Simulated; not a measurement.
**B₂H₆OSi with the probe Li+: a probe moved round a molecule**

Method: RKS B3LYP-D4/def2-SVP; program: unnamed code.

**1. Starting geometry**

SMILES `BB[SiH2]O`, 10 atoms, charge 0, spin multiplicity 1.

Atoms are counted from 1 here; the program's logs count them from 0.

Bond lengths: B1–B2 1.490 Å, B1–H5 1.198 Å, B1–H6 1.365 Å, B2–Si3 2.153 Å, B2–H6 1.365 Å, B2–H7 1.199 Å, Si3–O4 1.684 Å, Si3–H8 1.507 Å, Si3–H9 1.501 Å, O4–H10 0.974 Å. Angles: B2–B1–H5 173.6°, B2–B1–H6 56.9°, H5–B1–H6 117.6°, B1–B2–Si3 74.7°, B1–B2–H6 56.9°, B1–B2–H7 173.8°, Si3–B2–H6 95.9°, Si3–B2–H7 111.1°, H6–B2–H7 119.1°, B2–Si3–O4 101.8°, B2–Si3–H8 125.6°, B2–Si3–H9 102.0°, O4–Si3–H8 112.5°, O4–Si3–H9 107.3°, H8–Si3–H9 106.3°, Si3–O4–H10 113.2°, B1–H6–B2 66.2°.

As a file:

```mol
B2H6OSi
  3D, bonds by distance, orders not assigned

 10 10  0  0  0  0  0  0  0  0999 V2000
   -1.0094    0.9651   -0.2056 B   0  0
    0.4367    1.1111   -0.5317 B   0  0
    0.2746   -0.7706    0.5024 Si  0  0
    0.4544   -1.8719   -0.7582 O   0  0
   -2.1400    0.8804    0.1820 H   0  0
   -0.1892    1.8529    0.4276 H   0  0
    1.5776    1.3565   -0.8057 H   0  0
   -0.8301   -1.1573    1.4514 H   0  0
    1.5443   -0.7979    1.3024 H   0  0
   -0.0356   -1.6194   -1.5615 H   0  0
  1  2  8  0
  1  5  8  0
  1  6  8  0
  2  3  8  0
  2  6  8  0
  2  7  8  0
  3  4  8  0
  3  8  8  0
  3  9  8  0
  4 10  8  0
M  END
```

This geometry comes from a loose relaxation at PBE in a small basis, which is not shown.

**4. Plan of the scan**

The probe is moved over the molecule's main plane (x and y are the axes of that plane, centred on the molecule).

First coordinate, x of the probe's Li atom: 11 values from −5 to 5 Å. Second coordinate, y of the probe's Li atom: 11 values from −5 to 5 Å.

Nothing else is relaxed (molecule and probe rigid). Energies count from molecule and probe far apart, each relaxed in its own basis (no counterpoise correction). Points are written as (first, second).

The probe Li+ moves over a plane: the molecule's main plane. The molecule is turned into the frame of its main axes, as the inputs below show.

(The set-up runs are not shown.)

**5. The run at (−4 Å, −3 Å)**

input.yaml reads:

```yaml
crystal:
  periodic: [false, false, false]
  atoms:
    - { symbol: B, position_ang: [1.45672, -0.540841, 0.366633] }
    - { symbol: B, position_ang: [1.037342, 0.776391, -0.161346] }
    - { symbol: Si, position_ang: [-0.678071, -0.391315, -0.649878] }
    - { symbol: O, position_ang: [-1.815991, 0.155765, 0.444591] }
    - { symbol: H, position_ang: [1.743757, -1.660208, 0.637833] }
    - { symbol: H, position_ang: [1.968144, -0.015166, -0.774466] }
    - { symbol: H, position_ang: [0.920871, 1.907656, -0.506629] }
    - { symbol: H, position_ang: [-0.633722, -1.881706, -0.723234] }
    - { symbol: H, position_ang: [-1.104453, 0.095957, -1.987568] }
    - { symbol: H, position_ang: [-1.53421, 0.205079, 1.366134] }
    - { symbol: Li, position_ang: [-4.0, -3.0, 0.0] }
total_charge: 1
basis:
  gaussian: { orbitals: def2-SVP }
hamiltonian:
  xc: { name: B3LYP }
  dispersion: d4
output:
  forces: true
```

The run is started by

```bash
$ dft run input.yaml --threads 1 --pin off --max-ram 2560MiB --backend cpu --events-out ev --progress --plain --runs-dir out
```

Q: Estimate wall time and peak memory on 1 thread of Arm Neoverse V1, shared host.

About 4.9 s, with a peak of 0.18 GiB.
